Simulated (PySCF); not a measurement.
# Cf⁸⁸⁺, Cf⁸⁹⁺: ionisation energy in even-tempered 18s13p5d5f4g, part 2 of 2

Aim: the ionisation energy of californium from differences of total energies, at each level of theory, and how far each lands from the tabulated value where there is one.

PySCF 2.14.0; even-tempered 18s13p5d5f4g, scalar relativity by spin-free X2C-1e. The scripts are equivalent inputs of a driver's runs. The steps go on from the part before.

## 3. Cf⁸⁹⁺

UHF:

Contents of input.py:

```python
from pyscf import gto, scf, dft, mp, cc
mol = gto.M(atom="Cf 0 0 0", charge=89, spin=1, symmetry="D2h",
            basis=gto.etbs([(0, 18, 80, 2.2), (1, 13, 100, 2.2), (2, 5, 400, 2.4), (3, 5, 590, 2.4), (4, 4, 890, 2.4)]),
            nucmod="G")
mf = scf.UHF(mol).sfx2c1e()
mf.irrep_nelec = {'Ag': (2, 2), 'B1u': (1, 1), 'B2u': (1, 1), 'B3u': (1, 0)}
mf.kernel()
```

The program printed:

```text
damping factor = 0
level_shift factor = 0
DIIS = <class 'pyscf.scf.diis.CDIIS'>
diis_start_cycle = 1
diis_space = 10
diis_damp = 0
SCF conv_tol = 1e-09
SCF conv_tol_grad = None
number electrons alpha = 5  beta = 4
cycle= 1 E= -19896.8735343563  delta_E= -0.00613  |g|= 0.0453  |ddm|= 0.00164
cycle= 2 E= -19896.8735357219  delta_E= -1.37e-06  |g|= 0.000725  |ddm|= 2.96e-05
cycle= 3 E= -19896.8735357222  delta_E= -3.97e-10  |g|= 1.22e-06  |ddm|= 5.32e-07
converged SCF energy = -19896.8735357222  <S^2> = 0.75000826  2S+1 = 2.0000083
```

It used 23 s of CPU time after the integrals (shared host).

The occupied shells:

| shell | electrons | mean orbital energy (eV) | spread (eV) | rms radius (bohr) |
| --- | --- | --- | --- | --- |
| 1s α | 1 | -146194.7 | 0 | 0.0138 |
| 1s β | 1 | -146151.2 | 0 | 0.0138 |
| 2s α | 1 | -35760.2 | 0 | 0.0551 |
| 2s β | 1 | -35666.4 | 0 | 0.0551 |
| 2p α | 3 | -31080.8 | 59.110 | 0.0524 |
| 2p β | 2 | -31031.9 | 0 | 0.0524 |

⟨S²⟩ = 0.750, ⟨L²⟩ = 2.00.

Spin-orbit constants on these orbitals (cm⁻¹; bare nucleus, screened nucleus, mean field): 2p 25450000, 24930000, 24840000. To first order in LS coupling the lowest level has J = 3/2 and lies 1540 eV below the centre of the term.

Spin-orbit coupling, absent here, splits the open shell strongly.

LDA:

Changes to input.py:

```diff
@@ -4,3 +4,3 @@
             nucmod="G")
-mf = scf.UHF(mol).sfx2c1e()
+mf = dft.UKS(mol, xc="LDA,VWN").sfx2c1e()
 mf.irrep_nelec = {'Ag': (2, 2), 'B1u': (1, 1), 'B2u': (1, 1), 'B3u': (1, 0)}
```

The program printed:

```text
damping factor = 0
level_shift factor = 0
DIIS = <class 'pyscf.scf.diis.CDIIS'>
diis_start_cycle = 1
diis_space = 10
diis_damp = 0
SCF conv_tol = 1e-09
SCF conv_tol_grad = None
number electrons alpha = 5  beta = 4
XC functionals = LDA,VWN
    P. A. M. Dirac.,  Math. Proc. Cambridge Philos. Soc. 26, 376 (1930)
    F. Bloch.,  Z. Phys. 57, 545 (1929)
    S. H. Vosko, L. Wilk, and M. Nusair.,  Can. J. Phys. 58, 1200 (1980)
cycle= 1 E= -19883.1817866873  delta_E= -0.0237  |g|= 0.0879  |ddm|= 0.00538
cycle= 2 E= -19883.1817897536  delta_E= -3.07e-06  |g|= 0.00271  |ddm|= 6.64e-05
cycle= 3 E= -19883.1817897583  delta_E= -4.64e-09  |g|= 2.86e-05  |ddm|= 2.51e-06
cycle= 4 E= -19883.1817897583  delta_E= 1.09e-11  |g|= 6.38e-08  |ddm|= 3.01e-08
converged SCF energy = -19883.1817897583  <S^2> = 0.75000211  2S+1 = 2.0000021
```

CPU time 0.61 s on a shared host, the integrals not counted.

PBE:

Changes to input.py:

```diff
@@ -4,3 +4,3 @@
             nucmod="G")
-mf = dft.UKS(mol, xc="LDA,VWN").sfx2c1e()
+mf = dft.UKS(mol, xc="PBE").sfx2c1e()
 mf.irrep_nelec = {'Ag': (2, 2), 'B1u': (1, 1), 'B2u': (1, 1), 'B3u': (1, 0)}
```

The program printed:

```text
damping factor = 0
level_shift factor = 0
DIIS = <class 'pyscf.scf.diis.CDIIS'>
diis_start_cycle = 1
diis_space = 10
diis_damp = 0
SCF conv_tol = 1e-09
SCF conv_tol_grad = None
number electrons alpha = 5  beta = 4
XC functionals = PBE
    J. P. Perdew, K. Burke, and M. Ernzerhof.,  Phys. Rev. Lett. 77, 3865 (1996)
    J. P. Perdew, K. Burke, and M. Ernzerhof.,  Phys. Rev. Lett. 78, 1396 (1997)
    J. P. Perdew, K. Burke, and M. Ernzerhof.,  Phys. Rev. Lett. 77, 3865 (1996)
    J. P. Perdew, K. Burke, and M. Ernzerhof.,  Phys. Rev. Lett. 78, 1396 (1997)
cycle= 1 E= -19901.109591397  delta_E= -0.0287  |g|= 0.0529  |ddm|= 0.00436
cycle= 2 E= -19901.1095917838  delta_E= -3.87e-07  |g|= 0.000658  |ddm|= 1.9e-05
cycle= 3 E= -19901.1095917839  delta_E= -1.06e-10  |g|= 9.19e-06  |ddm|= 2.85e-07
converged SCF energy = -19901.1095917839  <S^2> = 0.75000312  2S+1 = 2.0000031
```

It used 0.58 s of CPU time after the integrals (shared host).

PBE0:

Changes to input.py:

```diff
@@ -4,3 +4,3 @@
             nucmod="G")
-mf = dft.UKS(mol, xc="PBE").sfx2c1e()
+mf = dft.UKS(mol, xc="PBE0").sfx2c1e()
 mf.irrep_nelec = {'Ag': (2, 2), 'B1u': (1, 1), 'B2u': (1, 1), 'B3u': (1, 0)}
```

The program printed:

```text
damping factor = 0
level_shift factor = 0
DIIS = <class 'pyscf.scf.diis.CDIIS'>
diis_start_cycle = 1
diis_space = 10
diis_damp = 0
SCF conv_tol = 1e-09
SCF conv_tol_grad = None
number electrons alpha = 5  beta = 4
XC functionals = PBE0
    C. Adamo and V. Barone.,  J. Chem. Phys. 110, 6158 (1999)
    M. Ernzerhof and G. E. Scuseria.,  J. Chem. Phys. 110, 5029 (1999)
cycle= 1 E= -19900.1335808805  delta_E= -0.018  |g|= 0.0378  |ddm|= 0.00335
cycle= 2 E= -19900.133581198  delta_E= -3.18e-07  |g|= 0.0004  |ddm|= 1.47e-05
cycle= 3 E= -19900.1335811981  delta_E= -4e-11  |g|= 7.07e-06  |ddm|= 2.01e-07
converged SCF energy = -19900.1335811981  <S^2> = 0.75000413  2S+1 = 2.0000041
```

CPU time 2.1 s on a shared host, the integrals not counted.

r2SCAN:

Changes to input.py:

```diff
@@ -4,3 +4,3 @@
             nucmod="G")
-mf = dft.UKS(mol, xc="PBE0").sfx2c1e()
+mf = dft.UKS(mol, xc="R2SCAN").sfx2c1e()
 mf.irrep_nelec = {'Ag': (2, 2), 'B1u': (1, 1), 'B2u': (1, 1), 'B3u': (1, 0)}
```

The program printed:

```text
damping factor = 0
level_shift factor = 0
DIIS = <class 'pyscf.scf.diis.CDIIS'>
diis_start_cycle = 1
diis_space = 10
diis_damp = 0
SCF conv_tol = 1e-09
SCF conv_tol_grad = None
number electrons alpha = 5  beta = 4
XC functionals = R2SCAN
    J. W. Furness, A. D. Kaplan, J. Ning, J. P. Perdew, and J. Sun.,  J. Phys. Chem. Lett. 11, 8208-8215 (2020)
    J. W. Furness, A. D. Kaplan, J. Ning, J. P. Perdew, and J. Sun.,  J. Phys. Chem. Lett. 11, 9248-9248 (2020)
    J. W. Furness, A. D. Kaplan, J. Ning, J. P. Perdew, and J. Sun.,  J. Phys. Chem. Lett. 11, 8208-8215 (2020)
    J. W. Furness, A. D. Kaplan, J. Ning, J. P. Perdew, and J. Sun.,  J. Phys. Chem. Lett. 11, 9248-9248 (2020)
cycle= 1 E= -19900.4501072528  delta_E= -0.0168  |g|= 0.0456  |ddm|= 0.00305
cycle= 2 E= -19900.4501077032  delta_E= -4.5e-07  |g|= 0.000684  |ddm|= 2.21e-05
cycle= 3 E= -19900.4501077034  delta_E= -2.11e-10  |g|= 1.72e-05  |ddm|= 5.12e-07
converged SCF energy = -19900.4501077034  <S^2> = 0.75000575  2S+1 = 2.0000057
```

It used 1.1 s of CPU time after the integrals (shared host).

B2PLYP:

Changes to input.py:

```diff
@@ -4,3 +4,3 @@
             nucmod="G")
-mf = dft.UKS(mol, xc="R2SCAN").sfx2c1e()
+mf = dft.UKS(mol, xc="0.53*HF + 0.47*B88, 0.73*LYP").sfx2c1e()
 mf.irrep_nelec = {'Ag': (2, 2), 'B1u': (1, 1), 'B2u': (1, 1), 'B3u': (1, 0)}
```

The program printed:

```text
damping factor = 0
level_shift factor = 0
DIIS = <class 'pyscf.scf.diis.CDIIS'>
diis_start_cycle = 1
diis_space = 10
diis_damp = 0
SCF conv_tol = 1e-09
SCF conv_tol_grad = None
number electrons alpha = 5  beta = 4
XC functionals = 0.53*HF + 0.47*B88, 0.73*LYP
    A. D. Becke.,  Phys. Rev. A 38, 3098 (1988)
    C. Lee, W. Yang, and R. G. Parr.,  Phys. Rev. B 37, 785 (1988)
    B. Miehlich, A. Savin, H. Stoll, and H. Preuss.,  Chem. Phys. Lett. 157, 200 (1989)
cycle= 1 E= -19899.6477864369  delta_E= -0.0102  |g|= 0.0344  |ddm|= 0.00214
cycle= 2 E= -19899.6477869489  delta_E= -5.12e-07  |g|= 0.000389  |ddm|= 2.07e-05
cycle= 3 E= -19899.647786949  delta_E= -9.82e-11  |g|= 7.8e-06  |ddm|= 2.61e-07
converged SCF energy = -19899.647786949  <S^2> = 0.75000544  2S+1 = 2.0000054
```

CPU time 4.2 s on a shared host, the integrals not counted.

Script and log cover the SCF part. The PT2 part, added by the driver, -0.47665 hartree before scaling by 0.27, brings the total to -19899.776484 hartree.

BLYP:

Changes to input.py:

```diff
@@ -4,3 +4,3 @@
             nucmod="G")
-mf = dft.UKS(mol, xc="0.53*HF + 0.47*B88, 0.73*LYP").sfx2c1e()
+mf = dft.UKS(mol, xc="BLYP").sfx2c1e()
 mf.irrep_nelec = {'Ag': (2, 2), 'B1u': (1, 1), 'B2u': (1, 1), 'B3u': (1, 0)}
```

The program printed:

```text
damping factor = 0
level_shift factor = 0
DIIS = <class 'pyscf.scf.diis.CDIIS'>
diis_start_cycle = 1
diis_space = 10
diis_damp = 0
SCF conv_tol = 1e-09
SCF conv_tol_grad = None
number electrons alpha = 5  beta = 4
XC functionals = BLYP
    A. D. Becke.,  Phys. Rev. A 38, 3098 (1988)
    C. Lee, W. Yang, and R. G. Parr.,  Phys. Rev. B 37, 785 (1988)
    B. Miehlich, A. Savin, H. Stoll, and H. Preuss.,  Chem. Phys. Lett. 157, 200 (1989)
cycle= 1 E= -19902.5464517352  delta_E= -0.0292  |g|= 0.0568  |ddm|= 0.00375
cycle= 2 E= -19902.5464523032  delta_E= -5.68e-07  |g|= 0.000994  |ddm|= 2.4e-05
cycle= 3 E= -19902.5464523035  delta_E= -3.89e-10  |g|= 1.7e-05  |ddm|= 6.79e-07
converged SCF energy = -19902.5464523035  <S^2> = 0.75000307  2S+1 = 2.0000031
```

CPU time 0.58 s on a shared host, the integrals not counted.

MP2 (all electrons):

Changes to input.py:

```diff
@@ -4,4 +4,5 @@
             nucmod="G")
-mf = dft.UKS(mol, xc="BLYP").sfx2c1e()
+mf = scf.UHF(mol).sfx2c1e()
 mf.irrep_nelec = {'Ag': (2, 2), 'B1u': (1, 1), 'B2u': (1, 1), 'B3u': (1, 0)}
 mf.kernel()
+mp.UMP2(mf, frozen=[[145, 146, 147, 148, 149, 150, 151, 152], [145, 146, 147, 148, 149, 150, 151, 152]]).kernel()
```

The driver printed no log here.

CPU time 2.1 s on a shared host, the integrals not counted.

With 9 electrons correlated, the MP2 correlation energy is -0.47371 hartree (-0.09370 same spin, -0.38001 opposite spin); the SCS form gives -0.48724. Largest pairs of shells: 2p-2p -0.1798, 2s-2p -0.1096, 1s-1s -0.0861, 1s-2p -0.0482, 1s-2s -0.0314.

Radial density 4πr²ρ of Cf⁸⁹⁺ at UHF, without picture-change correction:

```csv
r (bohr),density,spin density
0.000296,14.0,0.000
0.000498,25.0,0.001
0.000838,42.8,0.004
0.00141,69.6,0.015
0.00237,105,0.067
0.00399,139,0.280
0.00670,150,1.130
0.0113,123,3.994
0.0190,101,10.972
0.0319,133,19.014
0.0537,109,14.695
0.0903,21.0,2.851
0.152,0.356,0.053
0.255,0.000140,0.000
```

## 4. Orbital energies side by side

Highest occupied Hartree-Fock shell of each state: Cf⁸⁸⁺ 2p at -30563.8 eV; Cf⁸⁹⁺ 2p β at -31031.9 eV.

## 5. The energy differences

Ionisation energy: Cf⁸⁸⁺ [Ne] (1S) → Cf⁸⁹⁺ [He] 2s2 2p5 (2P).

```
                 method  value (eV)  less the reference (eV)  CPU time, both states (s)
                    UHF     30559.6                    +20.0                         45
                    LDA     30548.9                     +9.3                        1.2
                    PBE     30552.4                    +12.8                        1.1
                   PBE0     30554.7                    +15.1                        4.1
                 r2SCAN     30561.5                    +21.9                        2.1
                 B2PLYP     30558.2                    +18.6                        8.5
                   BLYP     30554.4                    +14.8                        1.2
    MP2 (all electrons)     30561.8                    +22.2                         49
SCS-MP2 (all electrons)     30561.5                    +22.0                         49
```

Reference: 29000 ± 300 eV (theoretical estimate listed by NIST; NIST Atomic Spectra Database, ionization energies). A first-order spin-orbit estimate (lowest level to lowest level, LS coupling) adds -1539.6 eV; the last energy column includes it. For this ion Breit and QED terms and the two-electron picture change, all absent here, are large against electron correlation.

Times are CPU seconds on a shared host without the integrals; correlated rows include their Hartree-Fock run, whose time holds the symmetry-adapted start and any spin-orbit constants, while functionals begin from orbitals already made.

## 6. Results

This closing draws on all 2 parts.

| quantity | value |
| --- | --- |
| ionisation energy, Cf⁸⁸⁺ | UHF 30559.6, MP2 (all electrons) 30561.8 eV; reference 29000 ± 300 |

**Reading.** The methods span 12.887 eV, from LDA (30548.9) to MP2 (all electrons) (30561.8). The reference is uncertain or not like for like (spin-orbit coupling or other relativistic terms), so no ranking of close methods is drawn. The basis is finite, and no extrapolation was made.
